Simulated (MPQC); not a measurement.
**GeH2 (SMILES [H][Ge][H]) at UPBE50/3-21G**

What is the vertical ionisation energy of GeH2 at UPBE50/3-21G? 

The calculation is run with MPQC 2.3.1.

5 further runs of the same task are left out: 3 that didn't finish, 2 set aside as unsound or not needed.

**1. The structure to begin with**

GeH2: 3 atoms, total charge 0, spin state singlet. SMILES: `[H][Ge][H]`. The shape comes from GFN2-xTB, which is rough for such elements, and wasn't checked as a minimum.

Bond lengths: Ge1–H2 1.609 Å, Ge1–H3 1.607 Å. Angles: H2–Ge1–H3 86.5°.

**2. The energy at UPBE50/3-21G**

File mol.in:

```
% GeH2
molecule<Molecule>: (
  symmetry = c1
  unit = bohr
  { atoms geometry } = {
    Ge [ 0.00867384    -0.01710202    -1.47591390 ]
    H  [ 2.07650665    -0.03367492     0.75294248 ]
    H  [ -2.08518050     0.05077694     0.72297142 ]
  }
)
basis<GaussianBasisSet>: (
  name = "3-21G"
  molecule = $:molecule
  puream = no
)
mpqc: (
  checkpoint = no
  savestate = no
  restart = no
  do_energy = yes
  do_gradient = no
  optimize = no
  mole<UKS>: (
    molecule = $:molecule
    basis = $:basis
    total_charge = 0
    multiplicity = 1
    memory = 1000000000
    print_evals = yes
    maxiter = 80
    functional<SumDenFunctional>: (
      a0 = 0.5
      coefs = [ 0.5 1 ]
      funcs: [ <PBEXFunctional>: () <PBECFunctional>: () ]
    )
    integrator<RadialAngularIntegrator>: ( grid = medium )
    guess_wavefunction<UHF>: (
      molecule = $:molecule
      total_charge = 0
      multiplicity = 1
      memory = 1000000000
      value_accuracy = 1e-3
      basis<GaussianBasisSet>: (
        name = "3-21G"
        molecule = $:molecule
      )
    )
  )
)
```

Command:

```
$ mpqc mol.in > mol.out
```

The log of the run, shortened:

```text
MPQC: Massively Parallel Quantum Chemistry
[...]
      USCF::init: total charge = 0
[...]
      iter     1 energy = -2062.8515498219 delta = 6.08029e-01
[...]
  WARNING: BeckeIntegrationWeight usually uses the atomic maximum
           probability radius, however this is not available for
[...]
  Integrated electron density error = 0.000422179108
  iter     1 energy = -2067.8859339035 delta = 6.84715e-01
[...]
  Integrated electron density error = 0.000006990742
  iter     7 energy = -2067.8885527178 delta = 4.51496e-05
  Integrated electron density error = 0.000006986971
  iter     8 energy = -2067.8885527413 delta = 1.89070e-05
  Integrated electron density error = 0.000006985772
  iter     9 energy = -2067.8885527463 delta = 6.89281e-06
  Integrated electron density error = 0.000006985391
  iter    10 energy = -2067.8885527474 delta = 2.51469e-06
[...]
  <S^2>      = -0.000000
  total scf energy = -2067.8885527474
Value of the MolecularEnergy: -2067.8885527474
[...]
        symmetry = c1
[...]
        nbasis = 27
[...]
      nalpha = 17
      nbeta = 17
[...]
```

Run time: 1.1 s. Hardware: 1 thread of Arm Neoverse V2, shared host.

**3. The doublet cation**

File mol.in:

```
molecule<Molecule>: (
    symmetry = c1
    unit = bohr
    { atoms geometry } = {
        Ge [ 0.00867384    -0.01710202    -1.47591390 ]
        H  [ 2.07650665    -0.03367492     0.75294248 ]
        H  [ -2.08518050     0.05077694     0.72297142 ]
    }
)
basis<GaussianBasisSet>: (
    name = "3-21G"
    molecule = $:molecule
    puream = no
)
mpqc: (
    checkpoint = no
    savestate = no
    restart = no
    do_energy = yes
    do_gradient = no
    optimize = no
    mole<UKS>: (
        molecule = $:molecule
        basis = $:basis
        total_charge = 1
        multiplicity = 2
        memory = 1000000000
        print_evals = yes
        maxiter = 80
        functional<SumDenFunctional>: (
            a0 = 0.5
            coefs = [ 0.5 1 ]
            funcs: [ <PBEXFunctional>: () <PBECFunctional>: () ]
        )
        integrator<RadialAngularIntegrator>: ( grid = medium )
        guess_wavefunction<UHF>: (
            molecule = $:molecule
            total_charge = 1
            multiplicity = 2
            memory = 1000000000
            value_accuracy = 1e-3
            basis<GaussianBasisSet>: (
                name = "3-21G"
                molecule = $:molecule
            )
        )
    )
)
```

Command:

```
$ mpqc -o mol.out mol.in
```

The log of the run, shortened:

```text
MPQC: Massively Parallel Quantum Chemistry
[...]
      USCF::init: total charge = 1
[...]
      iter     1 energy = -2059.8208401166 delta = 5.46172e-01
[...]
  WARNING: BeckeIntegrationWeight usually uses the atomic maximum
           probability radius, however this is not available for
[...]
  Integrated electron density error = 0.000171747923
  iter     1 energy = -2067.5412985277 delta = 6.82508e-01
[...]
  Integrated electron density error = 0.000019331460
  iter     8 energy = -2067.5439415289 delta = 1.40063e-05
  Integrated electron density error = 0.000019334297
  iter     9 energy = -2067.5439415459 delta = 5.76007e-06
  Integrated electron density error = 0.000019335332
  iter    10 energy = -2067.5439415511 delta = 2.71058e-06
  Integrated electron density error = 0.000019335884
  iter    11 energy = -2067.5439418870 delta = 2.27209e-06
[...]
  <S^2>      = 0.753914
  total scf energy = -2067.5439418870
Value of the MolecularEnergy: -2067.5439418870
[...]
        symmetry = c1
[...]
        nbasis = 27
[...]
      nalpha = 17
      nbeta = 16
[...]
```

Wall time 1.3 s (1 thread of Arm Neoverse V2, shared host).

**4. Results**

At UPBE50/3-21G:

| quantity | value |
| --- | --- |
| singlet GeH2: total energy | -2067.88855 Eh |
| doublet cation: total energy | -2067.54394 Eh |
| doublet cation: ⟨S²⟩ | 0.754 |
| vertical ionisation energy (to the doublet cation) | 9.377 eV |

What this shows: The vertical ionisation energy comes to 9.38 eV (216 kcal/mol).
